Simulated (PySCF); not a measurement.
# Solver options tried on Mg⁺

The same problem is solved with other solver options, one edit a run.

Program: PySCF 2.14.0. Level of theory: method and basis as typed in the scripts. These are calculated values, not measurements.

2 further runs of the same task are left out: 2 that didn't finish.

## Step 1: The atom

Mg⁺: 1 atom, charge 1, spin multiplicity 2.

## Step 2: The base run

Contents of input.py:

```python
from pyscf import gto, scf, cc

mol = gto.M(
    atom='Mg 0 0 0',
    basis='6-311++g**',
    charge=1,
    spin=1,
    verbose=4,
)
mf = scf.ROHF(mol)
mf.kernel()
mycc = cc.CCSD(mf, frozen=1)
mycc.kernel()
mycc.ccsd_t()
mf.dip_moment()
print('orbital energies (hartree):', mf.mo_energy[..., max(0, mol.nelec[1]-3):mol.nelec[0]+3].round(4))
```

Launch:

```
OMP_NUM_THREADS=1 python input.py
```

The log of this run is left out.

It gives: E(SCF) = -199.363813 Eh, 7 cycles, E(CCSD) − E(SCF) = -0.11238 Eh, (T) = -0.00041 Eh.

## Step 3: Level shift 0.5 hartree

Run 1 changes level shift: none → 0.5 hartree.

Changes to input.py since step 2:

```diff
@@ -10,2 +10,3 @@
 mf = scf.ROHF(mol)
+mf.level_shift = 0.5
 mf.kernel()
```

Launch:

```
OMP_NUM_THREADS=1 python input.py
```

The program printed:

```text
PySCF version 2.14.0

[INPUT] verbose = 4
[INPUT] num. atoms = 1
[INPUT] num. electrons = 11
[INPUT] charge = 1
[INPUT] spin (= nelec alpha-beta = 2S) = 1
[INPUT] symmetry False subgroup None
[INPUT] Mole.unit = angstrom
[INPUT] Symbol           X                Y                Z      unit          X                Y                Z       unit  Magmom
[INPUT]  1 Mg     0.000000000000   0.000000000000   0.000000000000 AA    0.000000000000   0.000000000000   0.000000000000 Bohr   0.0

nuclear repulsion = 0
number of shells = 14
number of NR pGTOs = 49
number of NR cGTOs = 30
basis = 6-311++g**
ecp = {}

******** <class 'pyscf.scf.rohf.ROHF'> ********
method = ROHF
initial guess = minao
damping factor = 0
level_shift factor = 0.5
DIIS = <class 'pyscf.scf.diis.CDIIS'>
diis_start_cycle = 1
diis_space = 8
diis_damp = 0
SCF conv_tol = 1e-09
SCF conv_tol_grad = None
SCF max_cycles = 50
direct_scf = True
direct_scf_tol = 1e-13
num. doubly occ = 5  num. singly occ = 1
Set gradient conv threshold to 3.16228e-05
init E= -199.597125264494
  HOMO = -0.248121985730933  LUMO = 0.523097120134925  gap/eV = 20.98594
cycle= 1 E= -199.356268771464  delta_E= 0.241  |g|= 0.0763  |ddm|= 0.763
  HOMO = -0.145926622902763  LUMO = 0.343370112524262  gap/eV = 13.31444
cycle= 2 E= -199.362104267432  delta_E= -0.00584  |g|= 0.0311  |ddm|= 0.285
  HOMO = -0.140246874886117  LUMO = 0.348220673929232  gap/eV = 13.29188
cycle= 3 E= -199.363403265415  delta_E= -0.0013  |g|= 0.0119  |ddm|= 0.146
  HOMO = -0.133963013661457  LUMO = 0.3523126151795  gap/eV = 13.23223
cycle= 4 E= -199.363739620115  delta_E= -0.000336  |g|= 0.00502  |ddm|= 0.0884
  HOMO = -0.132765440579377  LUMO = 0.353011164001236  gap/eV = 13.21865
cycle= 5 E= -199.363800994251  delta_E= -6.14e-05  |g|= 0.00198  |ddm|= 0.0381
  HOMO = -0.132735283770828  LUMO = 0.353039924184592  gap/eV = 13.21862
cycle= 6 E= -199.363811042511  delta_E= -1e-05  |g|= 0.000808  |ddm|= 0.0144
  HOMO = -0.132713778183302  LUMO = 0.35304574016763  gap/eV = 13.21819
cycle= 7 E= -199.363812688013  delta_E= -1.65e-06  |g|= 0.000343  |ddm|= 0.00531
  HOMO = -0.132715754851318  LUMO = 0.353044737267173  gap/eV = 13.21822
cycle= 8 E= -199.363812981599  delta_E= -2.94e-07  |g|= 0.00015  |ddm|= 0.00198
  HOMO = -0.132716031892727  LUMO = 0.353045225211094  gap/eV = 13.21824
cycle= 9 E= -199.363813037857  delta_E= -5.63e-08  |g|= 6.7e-05  |ddm|= 0.000771
  HOMO = -0.132716151339594  LUMO = 0.353045452068925  gap/eV = 13.21825
cycle= 10 E= -199.363813049066  delta_E= -1.12e-08  |g|= 3.03e-05  |ddm|= 0.00031
  HOMO = -0.132716219594684  LUMO = 0.353045453783349  gap/eV = 13.21825
cycle= 11 E= -199.363813051324  delta_E= -2.26e-09  |g|= 1.37e-05  |ddm|= 0.000129
  HOMO = -0.132716229641048  LUMO = 0.353045460656709  gap/eV = 13.21825
cycle= 12 E= -199.363813051787  delta_E= -4.63e-10  |g|= 6.26e-06  |ddm|= 5.58e-05
  HOMO = -0.382717558950958  LUMO = -0.146955328905237  gap/eV = 6.41542
Extra cycle  E= -199.363813051905  delta_E= -1.18e-10  |g|= 1.41e-06  |ddm|= 5.07e-05
converged SCF energy = -199.363813051905

WARN: RCCSD method does not support ROHF method. ROHF object is converted to UHF object and UCCSD method is called.

******** <class 'pyscf.cc.uccsd.UCCSD'> ********
CC2 = 0
CCSD nocc = (np.int64(5), np.int64(4)), nmo = (29, 29)
frozen orbitals 1
max_cycle = 50
direct = 0
conv_tol = 1e-07
conv_tol_normt = 1e-06
diis_space = 6
diis_start_cycle = 0
diis_start_energy_diff = 1e+09
Init t2, MP2 energy = -0.111630076058295
Init E_corr(UCCSD) = -0.111696259872412
cycle = 1  E_corr(UCCSD) = -0.11135100337112  dE = 0.000345256501  norm(t1,t2) = 0.0141667
cycle = 2  E_corr(UCCSD) = -0.112242999175229  dE = -0.000891995804  norm(t1,t2) = 0.00242638
cycle = 3  E_corr(UCCSD) = -0.112356812770294  dE = -0.000113813595  norm(t1,t2) = 0.000762159
cycle = 4  E_corr(UCCSD) = -0.11238133227729  dE = -2.4519507e-05  norm(t1,t2) = 0.000129762
cycle = 5  E_corr(UCCSD) = -0.112378077139953  dE = 3.25513734e-06  norm(t1,t2) = 3.46519e-05
cycle = 6  E_corr(UCCSD) = -0.112378127930079  dE = -5.07901259e-08  norm(t1,t2) = 3.01617e-06
cycle = 7  E_corr(UCCSD) = -0.112378202600115  dE = -7.46700368e-08  norm(t1,t2) = 5.32703e-07
UCCSD converged
E(UCCSD) = -199.476191254505  E_corr = -0.1123782026001155
UCCSD(T) correction = -0.000414200601985789

WARN: System has nonzero charge 1; the dipole moment is origin-dependent.
Location of origin: [0. 0. 0.]

Dipole moment(X, Y, Z, Debye): -0.00000, -0.00000,  0.00000
orbital energies (hartree): [-2.6036 -2.6036 -2.6036 -0.3827 -0.147  -0.147  -0.147 ]
```

Run time: 1.7 s. Hardware: 1 thread of Arm Neoverse V1, shared host.

This run: E(SCF) = -199.363813 Eh (no change), 12 cycles, E(CCSD) − E(SCF) = -0.11238 Eh, (T) = -0.00041 Eh.

## Step 4: DIIS space 12

Run 2 changes DIIS space: default → 12.

Changes to input.py since step 2:

```diff
@@ -10,2 +10,3 @@
 mf = scf.ROHF(mol)
+mf.diis_space = 12
 mf.kernel()
```

Launch:

```
OMP_NUM_THREADS=1 python input.py
```

The program printed:

```text
[... 23 set-up lines left out, the same as in an earlier log ...]
level_shift factor = 0
[... 2 set-up lines left out, the same as in an earlier log ...]
diis_space = 12
[... 8 set-up lines left out, the same as in an earlier log ...]
init E= -199.597125264494
  HOMO = -0.24832186802918  LUMO = 0.0230973000313479  gap/eV = 7.38569
cycle= 1 E= -199.354683012932  delta_E= 0.242  |g|= 0.0834  |ddm|= 0.766
  HOMO = -0.399874731112163  LUMO = -0.157738944098101  gap/eV = 6.58885
cycle= 2 E= -199.363524127792  delta_E= -0.00884  |g|= 0.0333  |ddm|= 0.474
  HOMO = -0.388412488933326  LUMO = -0.150444679647095  gap/eV = 6.47543
cycle= 3 E= -199.363784001996  delta_E= -0.00026  |g|= 0.00406  |ddm|= 0.0914
  HOMO = -0.38315234139408  LUMO = -0.147171293959706  gap/eV = 6.42137
cycle= 4 E= -199.363812891917  delta_E= -2.89e-05  |g|= 0.000688  |ddm|= 0.045
  HOMO = -0.382715243878835  LUMO = -0.146963448324725  gap/eV = 6.41513
cycle= 5 E= -199.363813050755  delta_E= -1.59e-07  |g|= 3.73e-05  |ddm|= 0.00194
  HOMO = -0.382717126444462  LUMO = -0.146954847277504  gap/eV = 6.41542
cycle= 6 E= -199.363813051902  delta_E= -1.15e-09  |g|= 2.88e-06  |ddm|= 0.000343
  HOMO = -0.382716358870979  LUMO = -0.146954618416447  gap/eV = 6.41540
cycle= 7 E= -199.363813051907  delta_E= -5.29e-12  |g|= 3.19e-07  |ddm|= 1.56e-05
  HOMO = -0.382716218279327  LUMO = -0.146954529359278  gap/eV = 6.41540
Extra cycle  E= -199.363813051907  delta_E= -8.53e-14  |g|= 4.86e-08  |ddm|= 3.49e-06
converged SCF energy = -199.363813051907

WARN: RCCSD method does not support ROHF method. ROHF object is converted to UHF object and UCCSD method is called.

******** <class 'pyscf.cc.uccsd.UCCSD'> ********
CC2 = 0
CCSD nocc = (np.int64(5), np.int64(4)), nmo = (29, 29)
frozen orbitals 1
max_cycle = 50
direct = 0
conv_tol = 1e-07
conv_tol_normt = 1e-06
diis_space = 6
diis_start_cycle = 0
diis_start_energy_diff = 1e+09
Init t2, MP2 energy = -0.111630079390555
Init E_corr(UCCSD) = -0.111696263383484
cycle = 1  E_corr(UCCSD) = -0.111351004830083  dE = 0.000345258553  norm(t1,t2) = 0.0141666
cycle = 2  E_corr(UCCSD) = -0.11224299948134  dE = -0.000891994651  norm(t1,t2) = 0.00242636
cycle = 3  E_corr(UCCSD) = -0.112356812221195  dE = -0.00011381274  norm(t1,t2) = 0.000762147
cycle = 4  E_corr(UCCSD) = -0.112381331802193  dE = -2.4519581e-05  norm(t1,t2) = 0.000129758
cycle = 5  E_corr(UCCSD) = -0.112378076874794  dE = 3.2549274e-06  norm(t1,t2) = 3.46506e-05
cycle = 6  E_corr(UCCSD) = -0.112378127660253  dE = -5.07854587e-08  norm(t1,t2) = 3.01618e-06
cycle = 7  E_corr(UCCSD) = -0.112378202328891  dE = -7.46686381e-08  norm(t1,t2) = 5.32709e-07
UCCSD converged
E(UCCSD) = -199.4761912542364  E_corr = -0.1123782023288911
UCCSD(T) correction = -0.000414200870188565

WARN: System has nonzero charge 1; the dipole moment is origin-dependent.
Location of origin: [0. 0. 0.]

Dipole moment(X, Y, Z, Debye): -0.00000, -0.00000, -0.00000
orbital energies (hartree): [-2.6036 -2.6036 -2.6036 -0.3827 -0.147  -0.147  -0.147 ]
```

Run time: 1.8 s. Hardware: 1 thread of Arm Neoverse V1, shared host.

Result: E(SCF) = -199.363813 Eh (no change), 7 cycles, E(CCSD) − E(SCF) = -0.11238 Eh, (T) = -0.00041 Eh.

## Step 5: DIIS space 20

Run 3 changes DIIS space: default → 20.

Changes to input.py since step 2:

```diff
@@ -10,2 +10,3 @@
 mf = scf.ROHF(mol)
+mf.diis_space = 20
 mf.kernel()
```

Launch:

```
OMP_NUM_THREADS=1 python input.py
```

The program printed:

```text
[... 26 set-up lines left out, the same as in an earlier log ...]
diis_space = 20
[... 8 set-up lines left out, the same as in an earlier log ...]
init E= -199.597125264494
  HOMO = -0.24832186802918  LUMO = 0.0230973000313479  gap/eV = 7.38569
cycle= 1 E= -199.354683012932  delta_E= 0.242  |g|= 0.0834  |ddm|= 0.766
  HOMO = -0.399874731112163  LUMO = -0.157738944098101  gap/eV = 6.58885
cycle= 2 E= -199.363524127792  delta_E= -0.00884  |g|= 0.0333  |ddm|= 0.474
  HOMO = -0.388412488933326  LUMO = -0.150444679647095  gap/eV = 6.47543
cycle= 3 E= -199.363784001996  delta_E= -0.00026  |g|= 0.00406  |ddm|= 0.0914
  HOMO = -0.38315234139408  LUMO = -0.147171293959706  gap/eV = 6.42137
cycle= 4 E= -199.363812891917  delta_E= -2.89e-05  |g|= 0.000688  |ddm|= 0.045
  HOMO = -0.382715243878835  LUMO = -0.146963448324725  gap/eV = 6.41513
cycle= 5 E= -199.363813050755  delta_E= -1.59e-07  |g|= 3.73e-05  |ddm|= 0.00194
  HOMO = -0.382717126444462  LUMO = -0.146954847277504  gap/eV = 6.41542
cycle= 6 E= -199.363813051902  delta_E= -1.15e-09  |g|= 2.88e-06  |ddm|= 0.000343
  HOMO = -0.382716358870979  LUMO = -0.146954618416447  gap/eV = 6.41540
cycle= 7 E= -199.363813051907  delta_E= -5.29e-12  |g|= 3.19e-07  |ddm|= 1.56e-05
  HOMO = -0.382716218279327  LUMO = -0.146954529359278  gap/eV = 6.41540
Extra cycle  E= -199.363813051907  delta_E= -8.53e-14  |g|= 4.86e-08  |ddm|= 3.49e-06
converged SCF energy = -199.363813051907

WARN: RCCSD method does not support ROHF method. ROHF object is converted to UHF object and UCCSD method is called.

******** <class 'pyscf.cc.uccsd.UCCSD'> ********
CC2 = 0
CCSD nocc = (np.int64(5), np.int64(4)), nmo = (29, 29)
frozen orbitals 1
max_cycle = 50
direct = 0
conv_tol = 1e-07
conv_tol_normt = 1e-06
diis_space = 6
diis_start_cycle = 0
diis_start_energy_diff = 1e+09
Init t2, MP2 energy = -0.111630079390555
Init E_corr(UCCSD) = -0.111696263383484
cycle = 1  E_corr(UCCSD) = -0.111351004830083  dE = 0.000345258553  norm(t1,t2) = 0.0141666
cycle = 2  E_corr(UCCSD) = -0.11224299948134  dE = -0.000891994651  norm(t1,t2) = 0.00242636
cycle = 3  E_corr(UCCSD) = -0.112356812221195  dE = -0.00011381274  norm(t1,t2) = 0.000762147
cycle = 4  E_corr(UCCSD) = -0.112381331802193  dE = -2.4519581e-05  norm(t1,t2) = 0.000129758
cycle = 5  E_corr(UCCSD) = -0.112378076874794  dE = 3.2549274e-06  norm(t1,t2) = 3.46506e-05
cycle = 6  E_corr(UCCSD) = -0.112378127660253  dE = -5.07854587e-08  norm(t1,t2) = 3.01618e-06
cycle = 7  E_corr(UCCSD) = -0.112378202328891  dE = -7.46686381e-08  norm(t1,t2) = 5.32709e-07
UCCSD converged
E(UCCSD) = -199.4761912542364  E_corr = -0.1123782023288911
UCCSD(T) correction = -0.000414200870188565

WARN: System has nonzero charge 1; the dipole moment is origin-dependent.
Location of origin: [0. 0. 0.]

Dipole moment(X, Y, Z, Debye): -0.00000, -0.00000, -0.00000
orbital energies (hartree): [-2.6036 -2.6036 -2.6036 -0.3827 -0.147  -0.147  -0.147 ]
```

Run time: 1.6 s. Hardware: 1 thread of Arm Neoverse V1, shared host.

Result: E(SCF) = -199.363813 Eh (no change), 7 cycles, E(CCSD) − E(SCF) = -0.11238 Eh, (T) = -0.00041 Eh.

## Step 6: Point-group symmetry on

Run 4 changes point-group symmetry: off → on.

Changes to input.py since step 2:

```diff
@@ -7,2 +7,3 @@
     spin=1,
+    symmetry=True,
     verbose=4,
```

Launch:

```
OMP_NUM_THREADS=1 python input.py
```

The program printed:

```text
[... 7 set-up lines left out, the same as in an earlier log ...]
[INPUT] symmetry True subgroup None
[... 5 set-up lines left out, the same as in an earlier log ...]
point group symmetry = SO3
symmetry origin: [0. 0. 0.]
symmetry axis x: [1. 0. 0.]
symmetry axis y: [0. 1. 0.]
symmetry axis z: [0. 0. 1.]
num. orbitals of irrep s+0 = 7
num. orbitals of irrep p-1 = 6
num. orbitals of irrep p+0 = 6
num. orbitals of irrep p+1 = 6
num. orbitals of irrep d-2 = 1
num. orbitals of irrep d-1 = 1
num. orbitals of irrep d+0 = 1
num. orbitals of irrep d+1 = 1
num. orbitals of irrep d+2 = 1
[... 6 set-up lines left out, the same as in an earlier log ...]
******** <class 'pyscf.scf.hf_symm.SymAdaptedROHF'> ********
method = SymAdaptedROHF
[... 13 set-up lines left out, the same as in an earlier log ...]
Freeze 0 electrons in irreps []
    11 free electrons in irreps s+0 p-1 p+0 p+1 d-2 d-1 d+0 d+1 d+2
[... 1 set-up line left out, the same as in an earlier log ...]
init E= -199.597125264494
HOMO (s+0) = -0.248321868029208  LUMO (p+1) = 0.0230973000314778
cycle= 1 E= -199.354683012932  delta_E= 0.242  |g|= 0.0834  |ddm|= 0.766
HOMO (s+0) = -0.399874731112206  LUMO (p+1) = -0.157738944097938
cycle= 2 E= -199.363524127792  delta_E= -0.00884  |g|= 0.0333  |ddm|= 0.474
HOMO (s+0) = -0.388412488933341  LUMO (p+1) = -0.150444679646982
cycle= 3 E= -199.363784001996  delta_E= -0.00026  |g|= 0.00406  |ddm|= 0.0914
HOMO (s+0) = -0.383152341394123  LUMO (p+1) = -0.147171293959524
cycle= 4 E= -199.363812891917  delta_E= -2.89e-05  |g|= 0.000688  |ddm|= 0.045
HOMO (s+0) = -0.382715243878835  LUMO (p-1) = -0.146963448324533
cycle= 5 E= -199.363813050756  delta_E= -1.59e-07  |g|= 3.73e-05  |ddm|= 0.00194
HOMO (s+0) = -0.38271712644449  LUMO (p+1) = -0.146954847277376
cycle= 6 E= -199.363813051902  delta_E= -1.15e-09  |g|= 2.88e-06  |ddm|= 0.000343
HOMO (s+0) = -0.382716358871022  LUMO (p+1) = -0.146954618416335
cycle= 7 E= -199.363813051908  delta_E= -5.49e-12  |g|= 3.19e-07  |ddm|= 1.56e-05
HOMO (s+0) = -0.382716218279398  LUMO (p+1) = -0.146954529359085
Extra cycle  E= -199.363813051908  delta_E= -1.71e-13  |g|= 4.86e-08  |ddm|= 3.49e-06
converged SCF energy = -199.363813051908

WARN: RCCSD method does not support ROHF method. ROHF object is converted to UHF object and UCCSD method is called.

******** <class 'pyscf.cc.uccsd.UCCSD'> ********
CC2 = 0
CCSD nocc = (np.int64(5), np.int64(4)), nmo = (29, 29)
frozen orbitals 1
max_cycle = 50
direct = 0
conv_tol = 1e-07
conv_tol_normt = 1e-06
diis_space = 6
diis_start_cycle = 0
diis_start_energy_diff = 1e+09
Init t2, MP2 energy = -0.111630079390554
Init E_corr(UCCSD) = -0.111696263383483
cycle = 1  E_corr(UCCSD) = -0.111351004830083  dE = 0.000345258553  norm(t1,t2) = 0.0141666
cycle = 2  E_corr(UCCSD) = -0.11224299948134  dE = -0.000891994651  norm(t1,t2) = 0.00242636
cycle = 3  E_corr(UCCSD) = -0.112356812221195  dE = -0.00011381274  norm(t1,t2) = 0.000762147
cycle = 4  E_corr(UCCSD) = -0.112381331802193  dE = -2.4519581e-05  norm(t1,t2) = 0.000129758
cycle = 5  E_corr(UCCSD) = -0.112378076874795  dE = 3.2549274e-06  norm(t1,t2) = 3.46506e-05
cycle = 6  E_corr(UCCSD) = -0.112378127660253  dE = -5.07854586e-08  norm(t1,t2) = 3.01618e-06
cycle = 7  E_corr(UCCSD) = -0.112378202328891  dE = -7.4668638e-08  norm(t1,t2) = 5.32709e-07
UCCSD converged
E(UCCSD) = -199.4761912542366  E_corr = -0.1123782023288912
UCCSD(T) correction = -0.000414200870188523

WARN: System has nonzero charge 1; the dipole moment is origin-dependent.
Location of origin: [0. 0. 0.]

Dipole moment(X, Y, Z, Debye):  0.00000,  0.00000,  0.00000
orbital energies (hartree): [-2.6036 -2.6036 -2.6036 -0.3827 -0.147  -0.147  -0.147 ]
```

Wall time 1.6 s (1 thread of Arm Neoverse V1, shared host).

Result: E(SCF) = -199.363813 Eh (no change), 7 cycles, E(CCSD) − E(SCF) = -0.11238 Eh, (T) = -0.00041 Eh.

## Step 7: Initial guess random

Run 5 changes initial guess: minao → random.

Changes to input.py since step 2:

```diff
@@ -10,2 +10,3 @@
 mf = scf.ROHF(mol)
+mf.init_guess = 'random'
 mf.kernel()
```

Launch:

```
OMP_NUM_THREADS=1 python input.py
```

The program printed:

```text
[... 21 set-up lines left out, the same as in an earlier log ...]
initial guess = random
[... 13 set-up lines left out, the same as in an earlier log ...]
init E= -199.597125264494
  HOMO = -0.24832186802918  LUMO = 0.0230973000313479  gap/eV = 7.38569
cycle= 1 E= -199.354683012932  delta_E= 0.242  |g|= 0.0834  |ddm|= 0.766
  HOMO = -0.399874731112163  LUMO = -0.157738944098101  gap/eV = 6.58885
cycle= 2 E= -199.363524127792  delta_E= -0.00884  |g|= 0.0333  |ddm|= 0.474
  HOMO = -0.388412488933326  LUMO = -0.150444679647095  gap/eV = 6.47543
cycle= 3 E= -199.363784001996  delta_E= -0.00026  |g|= 0.00406  |ddm|= 0.0914
  HOMO = -0.38315234139408  LUMO = -0.147171293959706  gap/eV = 6.42137
cycle= 4 E= -199.363812891917  delta_E= -2.89e-05  |g|= 0.000688  |ddm|= 0.045
  HOMO = -0.382715243878835  LUMO = -0.146963448324725  gap/eV = 6.41513
cycle= 5 E= -199.363813050755  delta_E= -1.59e-07  |g|= 3.73e-05  |ddm|= 0.00194
  HOMO = -0.382717126444462  LUMO = -0.146954847277504  gap/eV = 6.41542
cycle= 6 E= -199.363813051902  delta_E= -1.15e-09  |g|= 2.88e-06  |ddm|= 0.000343
  HOMO = -0.382716358870979  LUMO = -0.146954618416447  gap/eV = 6.41540
cycle= 7 E= -199.363813051907  delta_E= -5.29e-12  |g|= 3.19e-07  |ddm|= 1.56e-05
  HOMO = -0.382716218279327  LUMO = -0.146954529359278  gap/eV = 6.41540
Extra cycle  E= -199.363813051907  delta_E= -8.53e-14  |g|= 4.86e-08  |ddm|= 3.49e-06
converged SCF energy = -199.363813051907

WARN: RCCSD method does not support ROHF method. ROHF object is converted to UHF object and UCCSD method is called.

******** <class 'pyscf.cc.uccsd.UCCSD'> ********
CC2 = 0
CCSD nocc = (np.int64(5), np.int64(4)), nmo = (29, 29)
frozen orbitals 1
max_cycle = 50
direct = 0
conv_tol = 1e-07
conv_tol_normt = 1e-06
diis_space = 6
diis_start_cycle = 0
diis_start_energy_diff = 1e+09
Init t2, MP2 energy = -0.111630079390555
Init E_corr(UCCSD) = -0.111696263383484
cycle = 1  E_corr(UCCSD) = -0.111351004830083  dE = 0.000345258553  norm(t1,t2) = 0.0141666
cycle = 2  E_corr(UCCSD) = -0.11224299948134  dE = -0.000891994651  norm(t1,t2) = 0.00242636
cycle = 3  E_corr(UCCSD) = -0.112356812221195  dE = -0.00011381274  norm(t1,t2) = 0.000762147
cycle = 4  E_corr(UCCSD) = -0.112381331802193  dE = -2.4519581e-05  norm(t1,t2) = 0.000129758
cycle = 5  E_corr(UCCSD) = -0.112378076874794  dE = 3.2549274e-06  norm(t1,t2) = 3.46506e-05
cycle = 6  E_corr(UCCSD) = -0.112378127660253  dE = -5.07854587e-08  norm(t1,t2) = 3.01618e-06
cycle = 7  E_corr(UCCSD) = -0.112378202328891  dE = -7.46686381e-08  norm(t1,t2) = 5.32709e-07
UCCSD converged
E(UCCSD) = -199.4761912542364  E_corr = -0.1123782023288911
UCCSD(T) correction = -0.000414200870188565

WARN: System has nonzero charge 1; the dipole moment is origin-dependent.
Location of origin: [0. 0. 0.]

Dipole moment(X, Y, Z, Debye): -0.00000, -0.00000, -0.00000
orbital energies (hartree): [-2.6036 -2.6036 -2.6036 -0.3827 -0.147  -0.147  -0.147 ]
```

It took 1.6 s on 1 thread of Arm Neoverse V1, shared host.

This run: E(SCF) = -199.363813 Eh (no change), 7 cycles, E(CCSD) − E(SCF) = -0.11238 Eh, (T) = -0.00041 Eh.

## Step 8: All runs together

| run | E(SCF) (hartree) | from base (eV) | cycles | after the SCF |
| --- | --- | --- | --- | --- |
| base | -199.363813 | 0 | 7 | CCSD(T) correlation -3.069 eV, core frozen |
| level shift 0.5 hartree | -199.363813 | 0.0000 | 12 | CCSD(T) correlation -3.069 eV, core frozen |
| DIIS space 12 | -199.363813 | 0.0000 | 7 | CCSD(T) correlation -3.069 eV, core frozen |
| DIIS space 20 | -199.363813 | 0.0000 | 7 | CCSD(T) correlation -3.069 eV, core frozen |
| point-group symmetry on | -199.363813 | 0.0000 | 7 | CCSD(T) correlation -3.069 eV, core frozen |
| initial guess random | -199.363813 | 0.0000 | 7 | CCSD(T) correlation -3.069 eV, core frozen |

Wall time on 1 thread of Arm Neoverse V1, shared host, start-up included: base 1.6 s; level shift 0.5 hartree 1.7 s; DIIS space 12 1.8 s; DIIS space 20 1.6 s; point-group symmetry on 1.6 s; initial guess random 1.6 s.

Distance from each run's final energy (log10 hartree) by cycle:

| run | cycle 1 | cycle 2 | cycle 3 | cycle 5 | cycle 8 | cycle 12 |
| --- | --- | --- | --- | --- | --- | --- |
| base | -2.0 | -3.5 | -4.5 | -8.9 | done | done |
| level shift 0.5 hartree | -2.1 | -2.8 | -3.4 | -4.9 | -7.2 | -9.9 |
| DIIS space 12 | -2.0 | -3.5 | -4.5 | -8.9 | done | done |
| DIIS space 20 | -2.0 | -3.5 | -4.5 | -8.9 | done | done |
| point-group symmetry on | -2.0 | -3.5 | -4.5 | -8.9 | done | done |
| initial guess random | -2.0 | -3.5 | -4.5 | -8.9 | done | done |

In words: With level shift 0.5 hartree or DIIS space 12 or DIIS space 20 or point-group symmetry on or initial guess random the SCF ends at the base energy. PySCF falls back to minao for a guess that it doesn't know or can't read, so that run repeats the base. The base needs 7 cycles and the run with level shift 0.5 hartree needs 12. The cycles with DIIS space 12 or DIIS space 20 repeat those of the base digit for digit, so the setting never acted.
